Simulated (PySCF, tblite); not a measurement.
# C₅H₁₀F₂GeO₂: geometry, infrared bands and NMR shifts

What infrared bands and NMR shifts should C₅H₁₀F₂GeO₂ (`C=C(C)[C@H](O)C[O][GeH]([F])[F]`) show?

Computed with tblite 0.8.0 and PySCF 2.14.0, with density-fitted response routines of our own, on a single molecule in the gas phase. Atoms are numbered from 0 throughout.

**1. Starting geometry**

20 atoms, charge 0, multiplicity 1; geometry from: force field or distance geometry start.

Bonds of the start (Å): C0–C1 1.33, C1–C2 1.48, C1–C3 1.49, C3–O4 1.41, C3–C5 1.52, C5–O6 1.40, O6–Ge7 1.82, Ge7–F8 1.76, Ge7–F9 1.77, C0–H10 1.06, C0–H11 1.11, C2–H12 1.10, C2–H13 1.12, C2–H14 1.13, C3–H15 1.09, O4–H16 0.99, C5–H17 1.11, C5–H18 1.12, Ge7–H19 1.56.

**2. Optimising the geometry with GFN2-xTB**

The job: settings as JSON, then the geometry in Å.

```
{"job": {"kind": "relax", "xc": "GFN2-xTB", "basis": "xTB"}, "charge": 0, "multiplicity": 1}
C     -2.424500    -0.778700     0.826300
C     -1.591700    -0.108500     0.036500
C     -1.831700     1.317800    -0.271400
C     -0.374800    -0.754100    -0.537600
O     -0.303600    -2.090800    -0.080500
C      0.850200    -0.013800    -0.040800
O      2.001200    -0.624900    -0.559500
Ge     3.396200     0.340100     0.090500
F      3.792200    -0.139900     1.732600
F      3.012200     2.066900    -0.011700
H     -2.298400    -1.802400     1.083600
H     -3.321400    -0.258100     1.232300
H     -1.687200     1.520900    -1.343000
H     -2.886700     1.600700    -0.043800
H     -1.136600     1.997700     0.297200
H     -0.452100    -0.746000    -1.624500
H     -1.018500    -2.612300    -0.520300
H      0.842200     1.012300    -0.459100
H      0.846100    -0.004100     1.075800
H      4.581600     0.087800    -0.885600
```

Command:

```bash
$ OMP_NUM_THREADS=1 python probes_run.py task.json out
```

This one command runs all jobs of the session in turn.

What it wrote:

```text
step      E/eV     max force
  0    -962.62498    1.922
  1    -962.84526    1.347
  2    -962.97185    1.009
  3    -963.01646    0.782
  4    -963.06116    0.568
  5    -963.10441    0.423
  6    -963.12203    0.374
  7    -963.14211    0.392
  8    -963.15545    0.344
  9    -963.16445    0.187
 10    -963.16919    0.157
 11    -963.17274    0.141
 12    -963.17615    0.180
 13    -963.18039    0.189
 14    -963.18545    0.178
 15    -963.19084    0.172
 16    -963.19570    0.168
 17    -963.20002    0.165
 18    -963.20449    0.196
 19    -963.21002    0.218
 20    -963.21720    0.239
 21    -963.22519    0.206
 22    -963.23206    0.208
 23    -963.23728    0.183
 24    -963.24232    0.175
 25    -963.24868    0.264
 26    -963.25675    0.329
 27    -963.26569    0.299
 28    -963.27423    0.226
 29    -963.28251    0.212
 30    -963.29060    0.176
 31    -963.29772    0.197
 32    -963.30361    0.186
 33    -963.30685    0.196
 34    -963.30904    0.187
 35    -963.31220    0.093
 36    -963.31365    0.072
 37    -963.31532    0.100
 38    -963.31632    0.100
 39    -963.31739    0.060
 40    -963.31811    0.047
 41    -963.31866    0.066
 42    -963.31911    0.062
 43    -963.31958    0.041
 44    -963.31996    0.036
 45    -963.32025    0.040
 46    -963.32049    0.043
 47    -963.32075    0.035
 48    -963.32103    0.042
 49    -963.32137    0.055
 50    -963.32177    0.067
 51    -963.32220    0.057
 52    -963.32256    0.040
 53    -963.32284    0.033
 54    -963.32308    0.038
 55    -963.32330    0.038
 56    -963.32352    0.032
 57    -963.32375    0.039
 58    -963.32401    0.041
 59    -963.32434    0.050
 60    -963.32467    0.051
 61    -963.32495    0.044
 62    -963.32519    0.041
 63    -963.32543    0.050
 64    -963.32569    0.046
 65    -963.32590    0.027
 66    -963.32602    0.022
 67    -963.32610    0.020
 68    -963.32619    0.024
 69    -963.32631    0.028
 70    -963.32645    0.028
 71    -963.32659    0.024
 72    -963.32673    0.027
 73    -963.32690    0.034
 74    -963.32710    0.034
 75    -963.32729    0.028
 76    -963.32744    0.025
 77    -963.32754    0.025
 78    -963.32764    0.024
 79    -963.32774    0.023
 80    -963.32785    0.028
 81    -963.32799    0.030
 82    -963.32816    0.036
 83    -963.32838    0.038
 84    -963.32864    0.037
 85    -963.32891    0.041
 86    -963.32917    0.039
 87    -963.32941    0.034
 88    -963.32963    0.030
 89    -963.32981    0.034
 90    -963.32997    0.036
 91    -963.33011    0.031
 92    -963.33025    0.029
 93    -963.33045    0.035
 94    -963.33074    0.045
 95    -963.33117    0.047
 96    -963.33170    0.049
 97    -963.33226    0.050
 98    -963.33286    0.053
 99    -963.33343    0.059
100    -963.33340    0.130
101    -963.33434    0.080
102    -963.33469    0.046
103    -963.33531    0.045
104    -963.33598    0.082
105    -963.33680    0.151
106    -963.33837    0.108
107    -963.34114    0.088
108    -963.33783    0.377
109    -963.34463    0.101
110    -963.34667    0.107
111    -963.34179    0.420
112    -963.35054    0.141
113    -963.35280    0.083
114    -963.35418    0.255
115    -963.35911    0.070
116    -963.36132    0.070
117    -963.36301    0.275
118    -963.36612    0.097
119    -963.36728    0.082
120    -963.36972    0.120
121    -963.37136    0.098
122    -963.37286    0.105
123    -963.37499    0.148
124    -963.37723    0.123
125    -963.38060    0.120
126    -963.38614    0.304
127    -963.39083    0.196
128    -963.39462    0.410
129    -963.40434    0.291
130    -963.41123    0.301
131    -963.41620    0.509
132    -963.42312    0.477
133    -963.43516    0.274
134    -963.45013    0.335
135    -963.46854    0.642
136    -963.49835    0.463
137    -963.52058    0.854
138    -963.54120    0.814
139    -963.57388    0.281
140    -963.59576    0.443
141    -963.61686    0.231
142    -963.62368    0.254
143    -963.63157    0.224
144    -963.63988    0.168
145    -963.64530    0.147
146    -963.65289    0.194
147    -963.65806    0.153
148    -963.66269    0.149
149    -963.66719    0.139
150    -963.67042    0.189
151    -963.67489    0.154
152    -963.68193    0.157
153    -963.68798    0.319
154    -963.69272    0.168
155    -963.69631    0.236
156    -963.69997    0.100
157    -963.70220    0.322
158    -963.70552    0.130
159    -963.70928    0.177
160    -963.71313    0.120
161    -963.71551    0.244
162    -963.71780    0.218
163    -963.72044    0.233
164    -963.72287    0.135
165    -963.72569    0.144
166    -963.72863    0.212
167    -963.73304    0.315
168    -963.73897    0.327
169    -963.74766    0.432
170    -963.68400    2.098
171    -963.75746    0.202
172    -963.76245    0.202
173    -963.74674    1.761
174    -963.77775    0.209
175    -963.78468    0.270
176    -963.77277    1.598
177    -963.79813    0.313
178    -963.80388    0.345
179    -963.81278    1.009
180    -963.82321    0.318
181    -963.82829    0.200
182    -963.83758    0.223
183    -963.84176    0.205
184    -963.84747    0.195
185    -963.85135    0.142
186    -963.85427    0.133
187    -963.85632    0.096
188    -963.85819    0.123
189    -963.86037    0.174
190    -963.86195    0.137
191    -963.86305    0.072
192    -963.86380    0.051
193    -963.86443    0.053
194    -963.86516    0.065
195    -963.86594    0.069
196    -963.86660    0.067
197    -963.86712    0.057
198    -963.86757    0.051
199    -963.86803    0.050
200    -963.86843    0.032
201    -963.86871    0.054
202    -963.86892    0.032
203    -963.86913    0.034
204    -963.86939    0.031
205    -963.86965    0.034
206    -963.86988    0.032
207    -963.87004    0.024
208    -963.87016    0.020
209    -963.87027    0.022
210    -963.87038    0.020
211    -963.87049    0.026
212    -963.87058    0.023
213    -963.87068    0.022
214    -963.87081    0.021
215    -963.87098    0.033
216    -963.87119    0.033
217    -963.87137    0.038
218    -963.87150    0.041
219    -963.87163    0.038
220    -963.87177    0.027
221    -963.87191    0.025
222    -963.87202    0.019
223    -963.87209    0.015
224    -963.87213    0.015
225    -963.87216    0.013
226    -963.87220    0.011
227    -963.87222    0.009
```

Along the way: (not every step is listed)

```csv
step,energy from step 0 (eV),largest force (eV/Å)
0,0.0000,1.9216
1,-0.2203,1.3472
2,-0.3469,1.0094
3,-0.3915,0.7822
4,-0.4362,0.5685
5,-0.4794,0.4231
6,-0.4970,0.3737
7,-0.5171,0.3916
8,-0.5305,0.3443
29,-0.6575,0.2118
50,-0.6968,0.0668
71,-0.7016,0.0243
92,-0.7053,0.0285
113,-0.7278,0.0829
134,-0.8251,0.3346
155,-1.0713,0.2361
176,-1.1478,1.5979
197,-1.2421,0.0574
218,-1.2465,0.0415
222,-1.2470,0.0189
223,-1.2471,0.0154
224,-1.2471,0.0148
225,-1.2472,0.0130
226,-1.2472,0.0110
227,-1.2472,0.0093
```

Close pairs (by a distance rule), those that changed most:

```csv
bond,before (Å),after (Å),change (Å)
O6–Ge7,1.817,1.735,-0.082
Ge7–H19,1.556,1.482,-0.074
Ge7–F9,1.772,1.720,-0.052
C0–H11,1.114,1.076,-0.038
C2–H14,1.126,1.089,-0.037
C2–H13,1.116,1.086,-0.030
C3–C5,1.515,1.543,+0.028
O4–H16,0.988,0.966,-0.022
```

The end geometry stands in the next job.

**3. Infrared spectrum with GFN2-xTB**

The job: settings as JSON, then the geometry in Å.

```
{"job": {"kind": "ir", "xc": "GFN2-xTB", "basis": "xTB"}, "charge": 0, "multiplicity": 1}
C     -1.894349    -0.956951     0.799018
C     -1.514101    -0.038913    -0.076482
C     -2.472743     0.879594    -0.764554
C     -0.058038     0.157892    -0.433505
O      0.624061    -1.047287    -0.716034
C      0.683588     0.887620     0.705849
O      2.070111     0.917236     0.486483
Ge     3.025472    -0.387299    -0.142606
F      2.842845    -1.797778     0.868795
F      4.583900     0.192010     0.299002
H     -1.200571    -1.609622     1.304748
H     -2.929598    -1.092575     1.057292
H     -2.428002     0.728839    -1.842176
H     -3.489305     0.702152    -0.426516
H     -2.208525     1.916405    -0.562245
H      0.041582     0.754911    -1.345979
H      0.363655    -1.717087    -0.070721
H      0.344545     1.925164     0.768637
H      0.466122     0.380999     1.653272
H      3.144206    -0.784629    -1.565313
```

What it wrote:

```text
mode    cm-1     km/mol
  1      39.1      1.11
  2      40.0      0.52
  3      85.0      4.14
  4     112.1      1.35
  5     118.0     16.86
  6     151.2      1.59
  7     162.7      7.84
  8     187.8      8.20
  9     191.9     36.31
 10     228.8     42.84
 11     296.7      1.43
 12     337.0      0.73
 13     381.4     16.57
 14     431.0    120.25
 15     460.3    139.66
 16     498.1    133.94
 17     504.0     77.82
 18     531.7     18.06
 19     536.9     29.92
 20     539.6     58.67
 21     553.5     56.80
 22     656.6     61.49
 23     707.9      0.18
 24     869.1     29.50
 25     900.7     28.06
 26     931.7      1.87
 27     974.2      2.00
 28    1008.5     10.75
 29    1026.6     12.80
 30    1048.6      3.60
 31    1072.4     51.42
 32    1093.5    185.94
 33    1167.8     54.77
 34    1201.2      4.02
 35    1236.2     19.42
 36    1275.4     11.82
 37    1319.8      7.31
 38    1355.0     36.60
 39    1395.5     10.59
 40    1422.1      1.71
 41    1467.0      1.39
 42    1471.5      8.23
 43    1478.6      7.14
 44    1721.1     18.29
 45    2036.2    148.77
 46    2909.9     26.95
 47    2948.5     29.30
 48    2952.6     31.29
 49    3011.5     18.59
 50    3024.6     17.95
 51    3059.5     20.52
 52    3092.4     22.55
 53    3136.1     26.35
 54    3492.2     38.91
```

Which atoms move in the most intense modes:

```csv
cm⁻¹,km/mol,atoms
431,120.2,"H16 63 %, F8 14 %, O4 10 %"
460,139.7,"F8 57 %, Ge7 16 %, H16 14 %"
498,133.9,"F9 66 %, Ge7 22 %"
504,77.8,"O6 55 %, Ge7 15 %"
540,58.7,H19 36 %
657,61.5,H19 93 %
1094,185.9,"C3 35 %, O4 20 %, C5 17 %, O6 10 %"
2036,148.8,H19 99 %
```

**4. Shielding tensors: PBE0/pcSseg-1**

The job, as its differences from that of step 3:

```diff
@@ -1,2 +1,2 @@
-{"job": {"kind": "ir", "xc": "GFN2-xTB", "basis": "xTB"}, "charge": 0, "multiplicity": 1}
+{"job": {"kind": "nmr", "xc": "PBE0", "basis": "pcSseg-1"}, "charge": 0, "multiplicity": 1}
 C     -1.894349    -0.956951     0.799018
```

Method: GIAO PBE0/pcSseg-1 NMR shielding, non-relativistic, gas phase.

What it wrote:

```text
coarse grid: 79000 points
cycle   1  E = -2622.3637882699  dE =  6.059e-01  |g| = 1.453e+00  |ddm| = 4.148e+00
cycle   2  E = -2622.0063850392  dE =  3.574e-01  |g| = 2.096e+00  |ddm| = 2.121e+00
cycle   3  E = -2622.6335832066  dE = -6.272e-01  |g| = 1.865e-01  |ddm| = 1.401e+00
cycle   4  E = -2622.6384573919  dE = -4.874e-03  |g| = 8.469e-02  |ddm| = 1.809e-01
cycle   5  E = -2622.6395919113  dE = -1.135e-03  |g| = 2.483e-02  |ddm| = 7.545e-02
cycle   6  E = -2622.6396973854  dE = -1.055e-04  |g| = 5.539e-03  |ddm| = 1.877e-02
cycle   7  E = -2622.6397025718  dE = -5.186e-06  |g| = 1.077e-03  |ddm| = 4.448e-03
final grid: 168424 points
cycle   8  E = -2622.6397939142  dE =  1.297e-07  |g| = 1.738e-03  |ddm| = 3.720e-03
cycle   9  E = -2622.6397929848  dE =  9.293e-07  |g| = 2.838e-03  |ddm| = 3.080e-03
cycle  10  E = -2622.6397944498  dE = -1.465e-06  |g| = 1.435e-04  |ddm| = 1.955e-03
cycle  11  E = -2622.6397944540  dE = -4.222e-09  |g| = 3.564e-05  |ddm| = 1.270e-04
cycle  12  E = -2622.6397944543  dE = -2.647e-10  |g| = 7.302e-06  |ddm| = 3.533e-05
converged SCF energy = -2622.6397944543

GIAO shielding tensors (ppm)
atom      isotropic    diamagn.    paramagn.     s11        s22        s33       span
  0 C       70.786     255.238    -184.452    -40.768     89.244    163.882    204.650
  1 C       30.092     263.918    -233.826    -92.209     26.870    155.615    247.823
  2 C      160.072     245.134     -85.062    141.217    152.506    186.493     45.276
  3 C      108.628     248.478    -139.850     89.761    107.934    128.189     38.427
  4 O      263.836     395.079    -131.243    214.649    254.922    321.938    107.289
  5 C      111.164     248.519    -137.355     82.130    103.119    148.244     66.114
  6 O      270.715     401.381    -130.666    212.232    280.057    319.856    107.625
  7 Ge    1393.997    2753.984   -1359.988   1303.012   1375.019   1503.958    200.946
  8 F      338.475     478.098    -139.624    277.905    323.050    414.469    136.565
  9 F      323.379     473.686    -150.306    265.150    307.053    397.935    132.785
 10 H       26.656      34.408      -7.752     23.333     24.677     31.957      8.625
 11 H       26.162      30.887      -4.725     23.889     24.761     29.835      5.947
 12 H       29.494      28.478       1.015     25.407     28.043     35.031      9.623
 13 H       29.705      28.454       1.251     25.497     28.079     35.537     10.040
 14 H       29.755      29.209       0.546     25.344     29.059     34.863      9.519
 15 H       27.797      34.372      -6.575     24.047     25.583     33.760      9.713
 16 H       30.377      36.958      -6.581     21.976     28.400     40.754     18.778
 17 H       27.552      31.535      -3.982     22.374     28.058     32.225      9.851
 18 H       28.044      33.340      -5.296     23.259     27.073     33.799     10.540
 19 H       25.682      27.506      -1.823     17.656     21.543     37.848     20.191
```

Wall time 2.2 min (1 thread of Arm Neoverse N1, shared host); peak memory 1.1 GiB.

Shifts follow as δ = σ(reference) − σ, with reference shieldings (ppm) from runs at the same level and on the same kind of geometry: 1H TMS 31.72, 13C TMS 186.9, 19F CFCl3 170.9, 17O H2O 336.1, 73Ge GeMe4 1331. The references are single molecules in the gas phase, so shifts against H2O, NH3, PH3, H3PO4 or CFCl3 are not on the usual liquid scales and can be off by tens of ppm. Atoms listed in one row are averaged.

```csv
atoms,environment,σ (ppm),δ (ppm)
C1,fully substituted alkene carbon,30.1,156.8
C0,terminal =CH2 carbon,70.8,116.1
C3,allylic sp3 CH bonded to O,108.6,78.3
C5,sp3 CH2 bonded to O,111.2,75.8
C2,allylic methyl carbon,160.1,26.9
H19,"hydrogen on a germanium bonded to 2 F, O",25.68,6.03
H11,hydrogen on a terminal =CH2 carbon,26.16,5.56
H10,hydrogen on a terminal =CH2 carbon,26.66,5.06
H17,hydrogen on an sp3 CH2 bonded to O,27.55,4.16
H15,hydrogen on an allylic sp3 CH bonded to O,27.80,3.92
H18,hydrogen on an sp3 CH2 bonded to O,28.04,3.67
"H12, H13, H14",hydrogen on an allylic methyl carbon,29.65,2.07
H16,hydrogen on an alcohol oxygen,30.38,1.34
O4,alcohol oxygen,263.8,72.2
O6,"oxygen bonded to C, Ge",270.7,65.4
Ge7,"germanium bonded to 2 F, O, H",1394,-63
F9,fluorine bonded to Ge,323.4,-152.4
F8,fluorine bonded to Ge,338.5,-167.5
```

Charges from the same density, by scheme (e):

```csv
atoms,Mulliken,IAO,Hirshfeld,ESP fit
C0,-0.07,-0.34,-0.11,-0.66
C1,-0.43,0.02,0.01,0.25
C2,-0.14,-0.42,-0.11,-0.51
C3,0.05,0.06,0.04,0.16
O4,-0.46,-0.51,-0.17,-0.60
C5,0.20,-0.06,-0.01,-0.12
O6,-0.71,-0.60,-0.23,-0.41
Ge7,1.36,1.47,0.57,0.97
F8,-0.51,-0.54,-0.26,-0.36
F9,-0.49,-0.53,-0.25,-0.38
```

Mayer bond orders: C0–C1 1.96, C1–C2 1.06, C1–C3 0.98, C3–O4 0.89, C3–C5 0.99, C5–O6 0.89, O6–Ge7 0.84, Ge7–F8 0.77, Ge7–F9 0.82.

The fields below are evaluated on a grid from the run's orbitals.

Frontier orbitals at PBE0/pcSseg-1, with the share of their density that lies nearest to each atom:

```csv
orbital,energy (eV),lies on
HOMO,-7.97,C0 34 %; C1 26 %; O6 7 %
LUMO,-0.46,"C1 33 %; C0 26 %; H10, H11 about 9 % each"
```

ELF in a plane through or near 7 of the atoms.

Ten even steps from ' ' (0.00) to '@' (1.00):
```
                                                        
                                                        
                                                        
                                                        
                                  ::++--                
                  ....            ##@@%%..              
      ..--==::    --++..  ::==..  %%@@%%::              
      --####==....==**....==**::  **%%**++++::          
      ==%%%%**....==++..--**====::**::--@@@@%%..        
      ==####--==**..--  ==++::@@==%%%%%%@@@@@@::        
      ::++==..::**....  ::==++%%--::++==@@@@%%          
            ..====::  ........::%%%%==                  
            **%%****..  --..  ::++--**##..              
          ::##%%--##::  --  ::%%**::@@@@@@..            
          ..==####++::      %%@@@@++%%@@@@::            
            ..----::        @@@@%%::==%%++              
                            ::++::                      
                                                        
                                                        
                                                        
```
The map spans 14.3 Å across and 9.6 Å up, centred on the molecule. Atoms in the plane (x, y in Å): C0 (1.7, -1.5), C1 (1.5, -0.2), C2 (2.6, 0.8), C3 (0.1, 0.3), Ge7 (-3.0, 0.1), F8 (-3.1, -1.6), H13 (3.6, 0.3).

On the surface of density 0.002 e/bohr³ the electrostatic potential runs from -1.62 V near F9 to 1.99 V near H16.

**5. Outcome**

| quantity | value |
| --- | --- |
| strongest single infrared mode (GFN2-xTB) | 1094 cm⁻¹, 186 km/mol |
| zero-point energy (GFN2-xTB) | 89.9 kcal/mol |
| 13C shifts against TMS (PBE0/pcSseg-1) | 156.8, 116.1, 78.3, 75.8, 26.9 ppm |
| 1H shifts against TMS (PBE0/pcSseg-1, means over atoms taken as alike) | 6.03, 5.56, 5.06, 4.16, 3.92, 3.67, 2.07, 1.34 ppm |
| 17O shifts against H2O (PBE0/pcSseg-1) | 72.2, 65.4 ppm |
| 73Ge shifts against GeMe4 (PBE0/pcSseg-1) | -63 ppm |
| 19F shifts against CFCl3 (PBE0/pcSseg-1) | -152.4, -167.5 ppm |
| surface potential, least and greatest | -1.62 V and 1.99 V |

**Reading.** Over 227 steps the energy fell by 1.247 eV; of the close pairs, O6–Ge7 changed most, 1.817 to 1.735 Å. All 54 modes are real, so the xTB geometry is a minimum. The strongest single mode, at 1094 cm⁻¹, moves mainly C3, O4 and C5. Unscaled tight-binding wavenumbers are off by several per cent, some by more. Its intensities can rank the bands wrongly. C1 (fully substituted alkene carbon) lies farthest downfield among carbon, at 156.8 ppm; as expected for a trigonal carbon in a double bond. At PBE0/pcSseg-1: The widest tensor belongs to C1: span 248 ppm, with a paramagnetic part of -234 ppm. By nearest atom (PBE0/pcSseg-1), the HOMO sits on C0 34 %; C1 26 % and the LUMO on C1 33 %; C0 26 %. Spin-orbit coupling is left out, which matters for shieldings and couplings at and beside the heavy atoms.
